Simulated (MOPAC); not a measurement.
# SrBrF at PM7: moving one setting at a time

Which settings matter? One reference run, then one change at a time; some changes are unwise on purpose.

Method: PM7, atoms fixed, no spin polarisation, in MOPAC 23.2.5.

## Step 1: The system as given

The structure is trigonal, space group P3m1 (No. 156). Conventional cell: a = 4.111 Å, b = 4.111 Å, c = 30.241 Å, α = 90.00°, β = 90.00°, γ = 120.00°. Around Sr (site symmetry 3m) lie 3 F at 2.52 Å and 3 Br at 2.98 Å. F (site symmetry 3m) is surrounded by 3 Sr at 2.52 Å. Br (site symmetry 3m) has 3 Sr at 2.98 Å as nearest neighbours.

As a file:

```cif
data_structure
_symmetry_space_group_name_H-M 'P 1'
_symmetry_Int_Tables_number 1
_cell_length_a 4.1105
_cell_length_b 4.1105
_cell_length_c 30.2411
_cell_angle_alpha 90.000
_cell_angle_beta 90.000
_cell_angle_gamma 120.000
_cell_volume 442.51
loop_
_atom_site_label
_atom_site_type_symbol
_atom_site_fract_x
_atom_site_fract_y
_atom_site_fract_z
_atom_site_occupancy
Sr1 Sr 0.00000 0.00000 0.30833 1
F1 F 0.33333 0.66667 0.33604 1
Br1 Br 0.66667 0.33333 0.24846 1
```

The cell holds a single layer (1T monolayer (Janus)) with vacuum along c; the form is built, and need not be the compound's stable one.

## Step 2: The reference run

The gap of PM6 and PM7 is a difference of Hartree-Fock-like orbital energies, with no screening; it often comes out too large, and it hangs on the parameters.

run.mop reads:

```
PM7 1SCF GRADIENTS AUX(PRECISION=6) THREADS=1
crystal as a cluster of 3x3x1 conventional cells

Sr 0.000000 1 0.000000 1 9.324181 1
F -0.000000 1 2.373208 1 10.162165 1
Br 2.055258 1 1.186604 1 7.513654 1
Sr -2.055258 1 3.559811 1 9.324181 1
F -2.055258 1 5.933019 1 10.162165 1
Br -0.000000 1 4.746415 1 7.513654 1
Sr 8.221032 1 7.119623 1 9.324181 1
F -4.110516 1 9.492830 1 10.162165 1
Br -2.055258 1 8.306227 1 7.513654 1
Sr 4.110516 1 0.000000 1 9.324181 1
F 4.110516 1 2.373208 1 10.162165 1
Br 6.165774 1 1.186604 1 7.513654 1
Sr 2.055258 1 3.559811 1 9.324181 1
F 2.055258 1 5.933019 1 10.162165 1
Br 4.110516 1 4.746415 1 7.513654 1
Sr -0.000000 1 7.119623 1 9.324181 1
F -0.000000 1 9.492830 1 10.162165 1
Br 2.055258 1 8.306227 1 7.513654 1
Sr 8.221032 1 0.000000 1 9.324181 1
F 8.221032 1 2.373208 1 10.162165 1
Br 10.276290 1 1.186604 1 7.513654 1
Sr 6.165774 1 3.559811 1 9.324181 1
F 6.165774 1 5.933019 1 10.162165 1
Br 8.221032 1 4.746415 1 7.513654 1
Sr 4.110516 1 7.119623 1 9.324181 1
F 4.110516 1 9.492830 1 10.162165 1
Br 6.165774 1 8.306227 1 7.513654 1
Tv 12.331548 1 0.000000 1 0.000000 1
Tv -6.165774 1 10.679434 1 0.000000 1
```

The run is started by

```bash
> mopac run.mop
```

Log, shortened:

```text
[...]
           Empirical Formula: Sr9 F9 Br9  =    27 atoms
[...]
     SCF FIELD WAS ACHIEVED
[...]
                                                       MOPAC v23.2.5 Linux
          FINAL HEAT OF FORMATION =      -1537.99865 KCAL/MOL =   -6434.98636 KJ/MOL
          GRADIENT NORM           =        232.07094          =       44.66208 PER ATOM
          IONIZATION POTENTIAL    =          9.050013 EV
          HOMO LUMO ENERGIES (EV) =         -9.050 -0.578
          NO. OF FILLED LEVELS    =         72
          MOLECULAR WEIGHT        =       1678.7016         POINT GROUP:  C1
          SCF CALCULATIONS        =          1
          WALL-CLOCK TIME         =      0.516 SECONDS
          COMPUTATION TIME        =      0.515 SECONDS
[...]
                             CARTESIAN COORDINATES
   1   Sr        0.000000000     0.000000000     9.324181000
   2    F       -0.000000000     2.373208000    10.162165000
   3   Br        2.055258000     1.186604000     7.513654000
   4   Sr       -2.055258000     3.559811000     9.324181000
   5    F       -2.055258000     5.933019000    10.162165000
   6   Br       -0.000000000     4.746415000     7.513654000
   7   Sr        8.221032000     7.119623000     9.324181000
   8    F       -4.110516000     9.492830000    10.162165000
   9   Br       -2.055258000     8.306227000     7.513654000
  10   Sr        4.110516000     0.000000000     9.324181000
  11    F        4.110516000     2.373208000    10.162165000
  12   Br        6.165774000     1.186604000     7.513654000
  13   Sr        2.055258000     3.559811000     9.324181000
[...]
              NET ATOMIC CHARGES AND DIPOLE CONTRIBUTIONS
  ATOM NO.   TYPE          CHARGE      No. of ELECS.   s-Pop       p-Pop       d-Pop
    1         Sr           1.756006        0.2440     0.23676     0.00723
    2          F          -0.952612        7.9526     1.99769     5.95492
    3         Br          -0.803394        7.8034     1.99511     5.80787     0.00041
    4         Sr           1.756006        0.2440     0.23676     0.00723
    5          F          -0.952612        7.9526     1.99769     5.95492
    6         Br          -0.803394        7.8034     1.99511     5.80787     0.00041
    7         Sr           1.756006        0.2440     0.23676     0.00723
    8          F          -0.952612        7.9526     1.99769     5.95492
    9         Br          -0.803394        7.8034     1.99511     5.80787     0.00041
   10         Sr           1.756006        0.2440     0.23676     0.00723
   11          F          -0.952612        7.9526     1.99769     5.95492
   12         Br          -0.803394        7.8034     1.99511     5.80787     0.00041
[...]
 * JOB ENDED NORMALLY *
[...]
```

It took 0.57 s on 1 thread of Arm Neoverse V1, shared host; peak memory 0.015 GiB.

Gap 8.47 eV. The 27 atoms of the cluster fold only a few k-points onto the zone centre, so gap and energy may not be converged in the cluster's size.

## Step 3: Change: method = PM3

run.mop: that of step 2 with these lines changed.

```diff
@@ -1,2 +1,2 @@
-PM7 1SCF GRADIENTS AUX(PRECISION=6) THREADS=1
+PM3 1SCF GRADIENTS AUX(PRECISION=6) THREADS=1
 crystal as a cluster of 3x3x1 conventional cells
```

The run is started by

```bash
> mopac run.mop
```

Log, shortened:

```text
[...]
           Empirical Formula: Sr9 F9 Br9  =    27 atoms
[...]
     SCF FIELD WAS ACHIEVED
[...]
                                                       MOPAC v23.2.5 Linux
          FINAL HEAT OF FORMATION =      -3005.87221 KCAL/MOL =  -12576.56934 KJ/MOL
          GRADIENT NORM           =        255.12852          =       49.09951 PER ATOM
          IONIZATION POTENTIAL    =         11.225775 EV
          HOMO LUMO ENERGIES (EV) =        -11.226 -4.131
          NO. OF FILLED LEVELS    =         72
          MOLECULAR WEIGHT        =       1678.7016         POINT GROUP:  C1
          SCF CALCULATIONS        =          1
          WALL-CLOCK TIME         =      0.297 SECONDS
          COMPUTATION TIME        =      0.293 SECONDS
[...]
              NET ATOMIC CHARGES AND DIPOLE CONTRIBUTIONS
  ATOM NO.   TYPE          CHARGE      No. of ELECS.   s-Pop       p-Pop
    1         Sr           0.394405        1.6056     0.54318     1.06241
    2          F          -0.252801        7.2528     1.48140     5.77140
    3         Br          -0.141623        7.1416     1.82748     5.31414
    4         Sr           0.394364        1.6056     0.54323     1.06241
    5          F          -0.252750        7.2528     1.48136     5.77139
    6         Br          -0.141606        7.1416     1.82743     5.31417
    7         Sr           0.394373        1.6056     0.54320     1.06242
    8          F          -0.252821        7.2528     1.48142     5.77140
    9         Br          -0.141615        7.1416     1.82745     5.31416
   10         Sr           0.394447        1.6056     0.54316     1.06239
   11          F          -0.252826        7.2528     1.48141     5.77141
   12         Br          -0.141634        7.1416     1.82747     5.31416
[...]
 * JOB ENDED NORMALLY *
[...]
```

Wall time 0.34 s (1 thread of Arm Neoverse V1, shared host); peak memory 0.014 GiB.

Totals of another method or basis aren't compared here. The state is unphysical (a heat of formation of -111 kcal/mol an atom), so these numbers say nothing of the crystal.

## Step 4: Change: method = PM6-D3H4

run.mop: that of step 3 with these lines changed.

```diff
@@ -1,2 +1,2 @@
-PM3 1SCF GRADIENTS AUX(PRECISION=6) THREADS=1
+PM6-D3H4 1SCF GRADIENTS AUX(PRECISION=6) THREADS=1
 crystal as a cluster of 3x3x1 conventional cells
```

The run is started by

```bash
> mopac run.mop
```

Log, shortened:

```text
[...]
           Empirical Formula: Sr9 F9 Br9  =    27 atoms
[...]
     SCF FIELD WAS ACHIEVED
[...]
                                                       MOPAC v23.2.5 Linux
          FINAL HEAT OF FORMATION =      -1775.56111 KCAL/MOL =   -7428.94767 KJ/MOL
          GRADIENT NORM           =        242.68940          =       46.70560 PER ATOM
          IONIZATION POTENTIAL    =          8.538564 EV
          HOMO LUMO ENERGIES (EV) =         -8.539  1.353
          NO. OF FILLED LEVELS    =         72
          MOLECULAR WEIGHT        =       1678.7016         POINT GROUP:  C1
          SCF CALCULATIONS        =          1
          WALL-CLOCK TIME         =      0.344 SECONDS
          COMPUTATION TIME        =      0.344 SECONDS
[...]
              NET ATOMIC CHARGES AND DIPOLE CONTRIBUTIONS
  ATOM NO.   TYPE          CHARGE      No. of ELECS.   s-Pop       p-Pop       d-Pop
    1         Sr           0.892588        1.1074     0.25499     0.85242
    2          F          -0.682976        7.6830     1.97271     5.71027
    3         Br          -0.209680        7.2097     1.97846     5.22833     0.00289
    4         Sr           0.892615        1.1074     0.25498     0.85240
    5          F          -0.682988        7.6830     1.97270     5.71029
    6         Br          -0.209585        7.2096     1.97846     5.22824     0.00289
    7         Sr           0.892626        1.1074     0.25498     0.85239
    8          F          -0.682979        7.6830     1.97271     5.71027
    9         Br          -0.209603        7.2096     1.97846     5.22825     0.00289
   10         Sr           0.892583        1.1074     0.25499     0.85243
   11          F          -0.682974        7.6830     1.97271     5.71026
   12         Br          -0.209660        7.2097     1.97846     5.22831     0.00289
[...]
 * JOB ENDED NORMALLY *
[...]
```

Wall time 0.4 s (1 thread of Arm Neoverse V1, shared host); peak memory 0.021 GiB.

Totals of another method or basis aren't compared here.

## Step 5: Change: method = RM1

run.mop: that of step 4 with these lines changed.

```diff
@@ -1,2 +1,2 @@
-PM6-D3H4 1SCF GRADIENTS AUX(PRECISION=6) THREADS=1
+RM1 1SCF GRADIENTS AUX(PRECISION=6) THREADS=1
 crystal as a cluster of 3x3x1 conventional cells
```

The run is started by

```bash
> mopac run.mop
```

Log:

```text
[... start of the log left out ...]
    20         F          8.2210      2.3732     10.1622
    21        Br         10.2763      1.1866      7.5137
    22        Sr          6.1658      3.5598      9.3242
    23         F          6.1658      5.9330     10.1622
    24        Br          8.2210      4.7464      7.5137
    25        Sr          4.1105      7.1196      9.3242
    26         F          4.1105      9.4928     10.1622
    27        Br          6.1658      8.3062      7.5137

  F: (RM1): G.B. ROCHA, R.O. FREIRE, A.M.SIMAS, J.J.P. STEWART, J. COMP. CHEM. 27, 1101 (2006)
 Br: (RM1): G.B. ROCHA, R.O. FREIRE, A.M.SIMAS, J.J.P. STEWART, J. COMP. CHEM. 27, 1101 (2006)
 DATA ARE NOT AVAILABLE FOR ELEMENT NO. 38

          SOME ELEMENTS HAVE BEEN SPECIFIED FOR WHICH
          NO PARAMETERS ARE AVAILABLE.  CALCULATION STOPPED.

          Parameters for some elements are missing

           Empirical Formula: Sr9 F9 Br9  =    27 atoms

 ******************************************************************************
 *                                                                            *
 *     Error and normal termination messages reported in this calculation     *
 *                                                                            *
 * Parameters for some elements are missing                                   *
 * JOB ENDED NORMALLY                                                         *
 *                                                                            *
 ******************************************************************************

 TOTAL JOB TIME:             0.00 SECONDS

 == MOPAC DONE ==
```

Wall time 0.04 s (1 thread of Arm Neoverse V1, shared host); peak memory 0.014 GiB.

The program refused the job: «Parameters for some elements are missing».

[end of part 1 of 2]
